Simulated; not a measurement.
# BeZn2O3: what a guessed cell relaxes into, part 2 of 3

Where does this trial cell of BeZn2O3 go when cell and atoms are let free?

DFT PBE, scalar-relativistic, plane waves, PAW. Earlier steps stand in the parts before.

**4. Relaxation on the finer mesh**

The end of the coarse run is made exact in the group found at a tolerance of 0.06 Å and reduced to its primitive cell.

Contents of input.yaml:

```yaml
crystal:
  lattice:
    - [-1.5034697669, 1.5034697669, 6.0065931307]
    - [1.5034697669, -1.5034697669, 6.0065931307]
    - [1.5034697669, 1.5034697669, -6.0065931307]
  atoms:
    - { symbol: Be, position: [0.5, 0.5, 0.0] }
    - { symbol: Zn, position: [0.8362109014, 0.8362109014, 0.0] }
    - { symbol: Zn, position: [0.1637890986, 0.1637890986, 0.0] }
    - { symbol: O, position: [0.0, 0.0, 0.0] }
    - { symbol: O, position: [0.6509707099, 0.6509707099, 0.0] }
    - { symbol: O, position: [0.3490292901, 0.3490292901, 0.0] }
basis:
  ecutwfc: 420
kpoints:
  mp_grid: { grid: [12, 12, 12] }
hamiltonian:
  xc: pbe
scf:
  occupations: { method: gaussian, width: 0.02 }
output:
  forces: true
  stress: true
  eigenvalues: true
relax:
  adjacent_minimum: "off"
  f_tol: 0.01
  max_steps: 80
  cell: { stress_tol: 0.05 }
```

Command:

```bash
$ dft run input.yaml --threads 1 --pin off --max-ram 2560MiB --backend cpu --events-out ev --progress --plain --runs-dir out
```

The log of the run:

```text
Warning: RAYON_NUM_THREADS=1 ignored (pool sized by the plan → 1); use --threads N
basis.fft_grid_basis auto: the FFT boxes are laid along the combinations [[1, 0, 1], [0, 1, 1], [0, 0, 1]] of the cell's own vectors, 3.007, 3.007 and 6.372 Å long. The dense box has 24×24×45 points. Along the cell's own vectors, as sized, it would have 45×45×45, 3.52 times as many. Of the 16 symmetry operations that the crystal satisfies within crystal.symmetry.tolerance (time reversal apart; of a slab, those that keep its plane) the dense box along the cell's own vectors carries 16, and the one as laid loses 12 of those. basis.fft_grid_basis: typed keeps the cell's own vectors: state it where this run's energies or levels are differenced outside the engine with another run's, or held beside a run that keeps those vectors.
Engine: dft, x86_64-unknown-linux-gnu
Pseudopotentials: kind: paw
Pseudopotential: Be, paw, valence charge 2, recommended cutoff 420 eV (normal), Be.paw
Pseudopotential: Zn, paw, valence charge 12, recommended cutoff 420 eV (normal), Zn.paw
Pseudopotential: O, paw, valence charge 6, recommended cutoff 420 eV (normal), O.paw
Functional definition: PBE
  parameter kappa = 0.804
  parameter beta = 0.06672455060314922
  exchange = pbe_x(kappa = kappa, mu = beta*pi^2/3)
  correlation = pbe_c(beta = beta)
Crystal: 6 atoms, lattice volume = 54.310 Å³
Basis set: ecut = 420 eV, 1049 PW (Γ), FFT grids on a1+a3, a2+a3, a3, exchange–correlation on 48×48×90 points (8 copies of the dense FFT grid, shifted against one another)
Bands: 28, of which v1, the nominal top of the filled ones, is band 22 counted from 1 (21 counted from 0)
Symmetry: 16 space group operations
Space group: I4/mmm (ITA 139), of the structure as read, at distance tolerance 3.8e-5 Å
k-points: 163 of 1728
Non-local potential: Be, projectors of the file, l = 0: 2, l = 1: 2, l = 2: 1
Non-local potential: Zn, projectors of the file, l = 0: 2, l = 1: 2, l = 2: 3, l = 3: 1
Non-local potential: O, projectors of the file, l = 0: 2, l = 1: 2, l = 2: 1
PAW form: soft (Blöchl's): semilocal exchange-correlation on the pseudo side does not see the compensation charge
PAW one-centre angular grid: Be, 110 points (default); XC on 64 Gauss nodes
PAW one-centre angular grid: Zn, 590 points (default); XC on 64 Gauss nodes
PAW one-centre angular grid: O, 110 points (default); XC on 64 Gauss nodes
Initial density: superposition of atomic densities (neutral atoms: chi_scale 0, normalization atom), corrected by the library's trained network
Initial wavefunctions: pseudopotential atomic-orbital guess
Functional: x = pbe(κ = 0.804, μ = 0.2195149727645171), c = pbe(β = 0.06672455060314922)
SCF iter   1: F=—  HF=-8434.248282 eV  |F-HF|=—  |Δ(HF+E_count)|=         —  Δρ=2.79e-3  dr2=1.11e-2  ethr=1.77e-3  ⟨swp⟩=6.2  Hψ=21464  notcnv=0
preconditioner: auto → Resta (q_TF=auto, 2.634 Å⁻¹)  ε∞=6.8  [insulator: Δε(μ)=1.547 eV  Ē_g=13.860 eV  σ=0.020 eV  W_gap=1.00  n_scr=20 (ndim 8)  ℏωp=33.4 eV  f_vac=0.000  D(μ)=0.00/eV (n_scr^D=0)  ε∞_Penn≈6.8]
SCF iter   2: F=—  HF=-8434.246676 eV  |F-HF|=—  |Δ(HF+E_count)|=   1.61e-3  Δρ=1.22e-3  dr2=3.52e-3  ethr=2.53e-5  ⟨swp⟩=2.3  Hψ=8897  notcnv=0  defer=251
SCF iter   3: F=—  HF=-8434.246013 eV  |F-HF|=—  |Δ(HF+E_count)|=   6.63e-4  Δρ=9.23e-4  dr2=6.51e-4  ethr=8.00e-6  ⟨swp⟩=2.0  Hψ=8042  notcnv=0  defer=251
SCF iter   4: F=—  HF=-8434.245742 eV  |F-HF|=—  |Δ(HF+E_count)|=   2.71e-4  Δρ=2.96e-4  dr2=8.28e-5  ethr=1.48e-6  ⟨swp⟩=2.0  Hψ=7863  notcnv=0  defer=251
SCF iter   5: F=—  HF=-8434.245635 eV  |F-HF|=—  |Δ(HF+E_count)|=   1.07e-4  Δρ=1.30e-4  dr2=1.18e-5  ethr=1.88e-7  ⟨swp⟩=2.7  Hψ=7526  notcnv=0  defer=251
SCF iter   6: F=—  HF=-8434.245633 eV  |F-HF|=—  |Δ(HF+E_count)|=   2.76e-6  Δρ=3.17e-5  dr2=6.80e-7  ethr=2.69e-8  ⟨swp⟩=2.7  Hψ=7838  notcnv=0  defer=251
SCF iter   7: F=-8434.245633 eV  HF=-8434.245633 eV  |F-HF|=3.56e-9  |Δ(HF+E_count)|=   1.87e-8  Δρ=1.06e-5  dr2=4.52e-8  ethr=2.27e-10  ⟨swp⟩=7.9  Hψ=20101  notcnv=0
SCF 1 converged in 7 iterations: F = -8434.245633 eV  dr2 = 4.52e-8
relax step   1: F+E_penalty+E_count = -8434.24563261 eV  Δ(F+E_penalty+E_count) = +0.000e0 eV  max|allowed force component| = 8.521e-3 eV/Å  Δτ_max = 0.0000 Å  P = -0.028 GPa  Ω = 54.310 Å³  (7 SCF iters, dr2 threshold 1.00e-7 eV, accepted)
Crystal: 6 atoms, lattice volume = 54.304 Å³
Initial density: handed on by an earlier stage of this run
Initial wavefunctions: those handed on with the density
iter 1 solved again at ethr=4.16e-9 eV; its pass at ethr=3.10e-3 eV (dr2=1.83e-6 eV) is discarded
SCF iter   1: F=—  HF=-8434.245764 eV  |F-HF|=—  |Δ(HF+E_count)|=         —  Δρ=7.65e-5  dr2=1.85e-6  ethr=4.16e-9  ⟨swp⟩=2.1  Hψ=20642  notcnv=0
preconditioner: auto → Resta (q_TF=auto, 2.634 Å⁻¹)  ε∞=6.8  [insulator: Δε(μ)=1.565 eV  Ē_g=13.831 eV  σ=0.020 eV  W_gap=1.00  n_scr=20 (ndim 8)  ℏωp=33.4 eV  f_vac=0.000  D(μ)=0.00/eV (n_scr^D=0)  ε∞_Penn≈6.8]
SCF iter   2: F=—  HF=-8434.245678 eV  |F-HF|=—  |Δ(HF+E_count)|=   8.64e-5  Δρ=3.63e-5  dr2=4.86e-7  ethr=4.16e-9  ⟨swp⟩=2.0  Hψ=7954  notcnv=0
iter 3 did not close the SCF: its close was put off for the readings that it lacked (scf_convergence_deferred on its scf_iter line)
SCF iter   3: F=-8434.245678 eV  HF=-8434.245678 eV  |F-HF|=3.28e-8  |Δ(HF+E_count)|=   1.25e-7  Δρ=7.20e-6  dr2=3.12e-8  ethr=1.10e-9  ⟨swp⟩=2.0  Hψ=7575  notcnv=0
iter 4 did not close the SCF: its close was put off for the readings that it lacked (scf_convergence_deferred on its scf_iter line)
SCF iter   4: F=-8434.245678 eV  HF=-8434.245678 eV  |F-HF|=1.18e-8  |Δ(HF+E_count)|=   4.32e-9  Δρ=4.27e-6  dr2=8.81e-9  ethr=7.09e-11  ⟨swp⟩=2.0  Hψ=7635  notcnv=0
iter 5 did not close the SCF: its close was put off for the readings that it lacked (scf_convergence_deferred on its scf_iter line)
SCF iter   5: F=-8434.245678 eV  HF=-8434.245678 eV  |F-HF|=1.09e-9  |Δ(HF+E_count)|=   4.01e-9  Δρ=1.17e-6  dr2=1.75e-9  ethr=2.00e-11  ⟨swp⟩=2.0  Hψ=7587  notcnv=0
SCF iter   6: F=-8434.245678 eV  HF=-8434.245678 eV  |F-HF|=4.00e-11  |Δ(HF+E_count)|=  4.40e-10  Δρ=4.11e-7  dr2=1.17e-10  ethr=3.97e-12  ⟨swp⟩=1.4  Hψ=13416  notcnv=0
SCF 2 converged in 6 iterations: F = -8434.245678 eV  dr2 = 1.17e-10
relax step   2: F+E_penalty+E_count = -8434.24567766 eV  Δ(F+E_penalty+E_count) = -4.505e-5 eV  max|allowed force component| = 5.525e-3 eV/Å  Δτ_max = 0.0003 Å  P = -0.011 GPa  Ω = 54.304 Å³  energy of the carried Pulay correction = +2.761e-5 eV  (6 SCF iters, dr2 threshold 5.41e-8 eV, accepted)
Crystal: 6 atoms, lattice volume = 54.308 Å³
iter 1 solved again at ethr=1.19e-7 eV; its pass at ethr=3.10e-3 eV (dr2=5.25e-5 eV) is discarded
SCF iter   1: F=—  HF=-8434.245807 eV  |F-HF|=—  |Δ(HF+E_count)|=         —  Δρ=4.43e-4  dr2=5.38e-5  ethr=1.19e-7  ⟨swp⟩=2.4  Hψ=21620  notcnv=0
preconditioner: auto → Resta (q_TF=auto, 2.634 Å⁻¹)  ε∞=6.8  [insulator: Δε(μ)=1.568 eV  Ē_g=13.830 eV  σ=0.020 eV  W_gap=1.00  n_scr=20 (ndim 8)  ℏωp=33.4 eV  f_vac=0.000  D(μ)=0.00/eV (n_scr^D=0)  ε∞_Penn≈6.8]
SCF iter   2: F=—  HF=-8434.245705 eV  |F-HF|=—  |Δ(HF+E_count)|=   1.02e-4  Δρ=2.11e-4  dr2=1.29e-5  ethr=1.19e-7  ⟨swp⟩=2.6  Hψ=7343  notcnv=0
SCF iter   3: F=—  HF=-8434.245699 eV  |F-HF|=—  |Δ(HF+E_count)|=   5.67e-6  Δρ=2.03e-5  dr2=1.96e-7  ethr=2.92e-8  ⟨swp⟩=2.0  Hψ=7529  notcnv=0
SCF iter   4: F=—  HF=-8434.245699 eV  |F-HF|=—  |Δ(HF+E_count)|=   1.69e-7  Δρ=2.14e-5  dr2=1.56e-7  ethr=4.46e-10  ⟨swp⟩=2.0  Hψ=7656  notcnv=0
iter 5 did not close the SCF: its close was put off for the readings that it lacked (scf_convergence_deferred on its scf_iter line)
SCF iter   5: F=-8434.245699 eV  HF=-8434.245699 eV  |F-HF|=5.96e-9  |Δ(HF+E_count)|=   1.08e-7  Δρ=3.51e-6  dr2=1.09e-8  ethr=3.54e-10  ⟨swp⟩=2.0  Hψ=7619  notcnv=0
SCF iter   6: F=-8434.245699 eV  HF=-8434.245699 eV  |F-HF|=3.64e-10  |Δ(HF+E_count)|=   2.31e-9  Δρ=1.13e-6  dr2=8.16e-10  ethr=2.49e-11  ⟨swp⟩=2.3  Hψ=16596  notcnv=0
SCF 3 converged in 6 iterations: F = -8434.245699 eV  dr2 = 8.16e-10
relax step   3: F+E_penalty+E_count = -8434.24569930 eV  Δ(F+E_penalty+E_count) = -2.165e-5 eV  max|allowed force component| = 8.727e-3 eV/Å  Δτ_max = 0.0017 Å  P = -0.024 GPa  Ω = 54.308 Å³  energy of the carried Pulay correction = -2.572e-6 eV  (6 SCF iters, dr2 threshold 3.74e-8 eV, accepted)
[... 12 lines left out ...]
relax step   4: F+E_penalty+E_count = -8434.24572715 eV  Δ(F+E_penalty+E_count) = -2.785e-5 eV  max|allowed force component| = 8.629e-3 eV/Å  Δτ_max = 0.0001 Å  P = +0.003 GPa  Ω = 54.304 Å³  energy of the carried Pulay correction = +1.526e-5 eV  (6 SCF iters, dr2 threshold 2.38e-8 eV, accepted)
[... 10 lines left out ...]
relax step   5: F+E_penalty+E_count = -8434.24570523 eV  Δ(F+E_penalty+E_count) = +2.193e-5 eV  max|allowed force component| = 8.657e-3 eV/Å  Δτ_max = 0.0000 Å  P = +0.002 GPa  Ω = 54.304 Å³  stress off target by 5.52e-2 GPa  SCF on the basis re-selected at this cell (its energy is not comparable with the rows above)  (6 SCF iters)
[... 12 lines left out ...]
relax step   6: F+E_penalty+E_count = -8434.24564728 eV  Δ(F+E_penalty+E_count) = +5.795e-5 eV  max|allowed force component| = 3.610e-3 eV/Å  Δτ_max = 0.0005 Å  P = -0.009 GPa  Ω = 54.317 Å³  energy of the carried Pulay correction = -7.714e-5 eV  (6 SCF iters, dr2 threshold 7.62e-9 eV, accepted)
iter 1 solved again at ethr=1.68e-7 eV; its pass at ethr=3.10e-3 eV (dr2=7.38e-5 eV) is discarded
SCF iter   1: F=—  HF=-8434.245833 eV  |F-HF|=—  |Δ(HF+E_count)|=         —  Δρ=1.06e-5  dr2=1.39e-8  ethr=1.68e-7  ⟨swp⟩=2.9  Hψ=32445  notcnv=0
eigensolver tolerance schedule: the retry pair's looser diagonalisation over-reported the residual by 5292.96 of it (diagonalisation noise at 0.40 of the residual, at the tolerance the schedule requests for it); recorded, not acted on — ethr = c·dr2/N_el stays at c = 1.0e-1
preconditioner: auto → Resta (q_TF=auto, 2.634 Å⁻¹)  ε∞=6.8  [insulator: Δε(μ)=1.569 eV  Ē_g=13.827 eV  σ=0.020 eV  W_gap=1.00  n_scr=20 (ndim 8)  ℏωp=33.4 eV  f_vac=0.000  D(μ)=0.00/eV (n_scr^D=0)  ε∞_Penn≈6.8]
SCF iter   2: F=—  HF=-8434.245745 eV  |F-HF|=—  |Δ(HF+E_count)|=   8.78e-5  Δρ=5.78e-6  dr2=2.96e-9  ethr=3.17e-11  ⟨swp⟩=3.0  Hψ=11370  notcnv=0
SCF iter   3: F=—  HF=-8434.245745 eV  |F-HF|=—  |Δ(HF+E_count)|=   5.30e-9  Δρ=3.14e-6  dr2=9.82e-10  ethr=6.72e-12  ⟨swp⟩=1.0  Hψ=4586  notcnv=0
iter 4 did not close the SCF: its close was put off for the readings that it lacked (scf_convergence_deferred on its scf_iter line)
SCF iter   4: F=-8434.245745 eV  HF=-8434.245745 eV  |F-HF|=1.46e-11  |Δ(HF+E_count)|=   2.19e-9  Δρ=3.44e-7  dr2=2.49e-11  ethr=2.23e-12  ⟨swp⟩=2.0  Hψ=8038  notcnv=0
iter 5 did not close the SCF: its close was put off for the readings that it lacked (scf_convergence_deferred on its scf_iter line)
SCF iter   5: F=-8434.245745 eV  HF=-8434.245745 eV  |F-HF|=5.46e-12  |Δ(HF+E_count)|=  1.82e-12  Δρ=1.67e-7  dr2=9.26e-12  ethr=1.00e-12  ⟨swp⟩=1.0  Hψ=4564  notcnv=0
iter 6 did not close the SCF: its close was put off for the readings that it lacked (scf_convergence_deferred on its scf_iter line)
SCF iter   6: F=-8434.245745 eV  HF=-8434.245745 eV  |F-HF|=1.82e-12  |Δ(HF+E_count)|=    0.00e0  Δρ=9.85e-8  dr2=2.27e-12  ethr=1.00e-12  ⟨swp⟩=1.0  Hψ=4564  notcnv=0
iter 7 did not close the SCF: its close was put off for the readings that it lacked (scf_convergence_deferred on its scf_iter line)
SCF iter   7: F=-8434.245745 eV  HF=-8434.245745 eV  |F-HF|=0.00e0  |Δ(HF+E_count)|=  1.82e-12  Δρ=1.94e-8  dr2=8.03e-14  ethr=1.00e-12  ⟨swp⟩=1.0  Hψ=4564  notcnv=0
SCF iter   8: F=-8434.245745 eV  HF=-8434.245745 eV  |F-HF|=3.64e-12  |Δ(HF+E_count)|=  3.64e-12  Δρ=7.20e-9  dr2=1.26e-14  ethr=1.00e-12  ⟨swp⟩=2.0  Hψ=12676  notcnv=0
SCF 7 converged in 8 iterations: F = -8434.245745 eV  dr2 = 1.26e-14
relax step   7: F+E_penalty+E_count = -8434.24574511 eV  Δ(F+E_penalty+E_count) = -9.784e-5 eV  max|allowed force component| = 3.587e-3 eV/Å  Δτ_max = 0.0000 Å  P = -0.008 GPa  Ω = 54.317 Å³  stress off target by 1.24e-2 GPa  SCF on the basis re-selected at this cell (its energy is not comparable with the rows above)  (8 SCF iters)
basis re-selected at this cell: Δ(F+E_penalty+E_count) = -9.784e-5 eV, ΔP = +0.001 GPa vs the last step (what re-selecting the basis moved, of the pressure what is left beyond the Pulay correction that the steps carried, after the strain that the cell walked since its last selection, with what the two solves' SCF thresholds leave and, on support functions, any second-order correction that the steps lacked; it is no measure of the basis error at this ecutwfc). This SCF's stress stands 1.24e-2 GPa from its target on what of the cell is left free (relax.cell.stress_tol is 5.00e-2 GPa) and its largest allowed force component is 3.59e-3 eV/Å (relax.f_tol is 1.00e-2 eV/Å): within both
SCF converged after 8 iterations
Free energy (F): -8434.245745 eV
Harris-Foulkes:  -8434.245745 eV  (|F-HF|=3.64e-12)
Internal energy: -8434.245745 eV  (E = F + TS)
E sigma→0 (E₀):  -8434.245745 eV
Fermi energy:    10.009713 eV
--- Per-component energies (eV) ---
  E_band       = 146.333021
  E_kinetic    = 806.892554
  E_local      = -4138.220587  (includes V_loc(G=0)·N_el)
  E_nonlocal   = 1391.217818
  E_hartree    = 1707.542562
  E_xc         = -513.281585
  E_vxc        = -404.902204  (∫ρ·V_xc dr)
  E_paw        = -4202.040414  (= ΣΔE_a)
  E_vpaw       = -923.746204  (= ΣTr[D̂ρ^β])
  E_aug_tail   = 0.006520  (compensation charges beyond the density's cutoff)
  E_ewald      = -3486.362614
  E_smearing   = -0.000000  (= −TS)
  E_closure    = -0.000000  (closes the sum)
  Σ components = -8434.245745   (vs F -8434.245745, Δ=0.00e0)
--- Forces (eV/Å), atoms counted from 1 ---
  atom   1  Be     0.00000000    -0.00000000     0.00000000
  atom   2  Zn     0.00000000     0.00000000    -0.00233655
  atom   3  Zn    -0.00000000     0.00000000     0.00233655
  atom   4  O      0.00000000    -0.00000000     0.00000000
  atom   5  O     -0.00000000    -0.00000000    -0.00358741
  atom   6  O      0.00000000     0.00000000     0.00358741
  max |Σ_I F_I| component: 8.67e-19 eV/Å
--- Stress (GPa, compression-positive) ---
       -0.005393      -0.000000      -0.000000
       -0.000000      -0.005393      -0.000000
       -0.000000      -0.000000      -0.012360
  P = ⅓ Tr σ = -0.0077 GPa (-0.077 kbar)
--- Band table (eV; the first three rows and the last of 163) ---
  k-point 0: bands = ["-9.6865", "-8.7458", "-7.6497", "2.6409", "3.3067", "3.8317", "4.0820", "4.2863", "4.2863", "4.3081", "4.3081", "4.4423", "4.5671", "4.9913", "6.4912", "6.5925", "6.5925", "6.7935", "6.7935", "7.3436", "8.2998", "8.2998", "10.7939", "14.9402", "16.3394", "19.3947", "20.3673", "21.1735"]
  k-point 1: bands = ["-9.5824", "-8.6901", "-7.6340", "2.6653", "3.0942", "3.7915", "3.9753", "4.0720", "4.1746", "4.2940", "4.3368", "4.3965", "4.5322", "5.0601", "5.8529", "6.5249", "6.6899", "6.9886", "7.0741", "7.8123", "7.8623", "8.2127", "11.5454", "15.2742", "16.4002", "19.3915", "19.8926", "20.4779"]
  k-point 2: bands = ["-9.2935", "-8.5493", "-7.5964", "2.7108", "2.7901", "3.5938", "3.5958", "3.7071", "3.7658", "4.2510", "4.3972", "4.3985", "4.6215", "5.2396", "5.6636", "6.3083", "6.4070", "6.8882", "7.0034", "7.7016", "7.9919", "8.6258", "12.8739", "16.1888", "16.5368", "19.3160", "19.5135", "19.5437"]
  k-point 162: bands = ["-9.2968", "-9.2800", "-7.5228", "3.1414", "3.4665", "3.8253", "4.0885", "4.1637", "4.1637", "4.3848", "4.4432", "4.5216", "4.5216", "4.5662", "6.0838", "6.0838", "6.4895", "6.7793", "7.2516", "7.2516", "8.2810", "8.2810", "12.5941", "13.2860", "15.5756", "19.8637", "21.0945", "21.2266"]
--- Relaxed structure (5 steps of the walk, 5 accepted, 2 SCFs on fresh bases) ---
  F+E_penalty+E_count = -8434.24574511 eV   max|allowed force component| = 3.587e-3 eV/Å   (the final SCF, on the basis selected at the relaxed cell)
  cell:  # Å, volume = 54.3167 Å³
    - [-1.5054055085133795, 1.5054055085133795, 5.991922530331524]
    - [1.5054055085133795, -1.5054055085133795, 5.991922530331524]
    - [1.5054055085133795, 1.5054055085133795, -5.991922530331524]
  atoms:
    - { symbol: Be, position: [0.5000000000000001, 0.5000000000000001, -1.1963537529755753e-36] }
    - { symbol: Zn, position: [0.8360051711172828, 0.8360051711172828, 3.328312705803348e-36] }
    - { symbol: Zn, position: [0.16399482888271724, 0.16399482888271724, -5.095536745866901e-36] }
    - { symbol: O, position: [6.204756817754674e-21, 6.2047568177546726e-21, -1.2613916562066547e-36] }
    - { symbol: O, position: [0.6511034695757949, 0.6511034695757949, 2.6693342659226812e-36] }
    - { symbol: O, position: [0.3488965304242054, 0.3488965304242054, 3.171160347595062e-37] }
```

Wall time 1.9 min (1 thread of AMD EPYC 7R43 (Zen 3), shared host); peak memory 0.55 GiB.

Step by step:

| step | E - E(step 1) (eV/cell) | largest force component (eV/Å) | pressure (GPa) | volume (Å³) |
| --- | --- | --- | --- | --- |
| 1 | 0.0000 | 0.0085 | -0.03 | 54.31 |
| 2 | 0.0000 | 0.0055 | -0.01 | 54.30 |
| 3 | -0.0001 | 0.0087 | -0.02 | 54.31 |
| 4 | -0.0001 | 0.0086 | 0.00 | 54.30 |
| 5 | -0.0001 | 0.0087 | 0.00 | 54.30 |
| 6 | 0.0000 | 0.0036 | -0.01 | 54.32 |
| 7 | -0.0001 | 0.0036 | -0.01 | 54.32 |

Step 1 is the start. Steps 5, 7 each repeat the geometry before them on a plane-wave basis chosen anew, so the energy can jump there without any move.

Lengths and angles in the start's conventional setting:

|  | before | after | change |
| --- | --- | --- | --- |
| a (Å) | 3.007 | 3.011 | +0.1 % |
| b (Å) | 3.007 | 3.011 | +0.1 % |
| c (Å) | 12.013 | 11.984 | -0.2 % |
| volume (Å³/atom) | 9.05 | 9.05 | 0.0 % |
| shortest distance (Å) | 1.814 | 1.811 | -0.2 % |
| space group (0.01 Å) | I4/mmm | I4/mmm | same |

Forces and stress were held to the start's 16 operations: a distortion of lower symmetry was not tested.

[end of part 2 of 3]
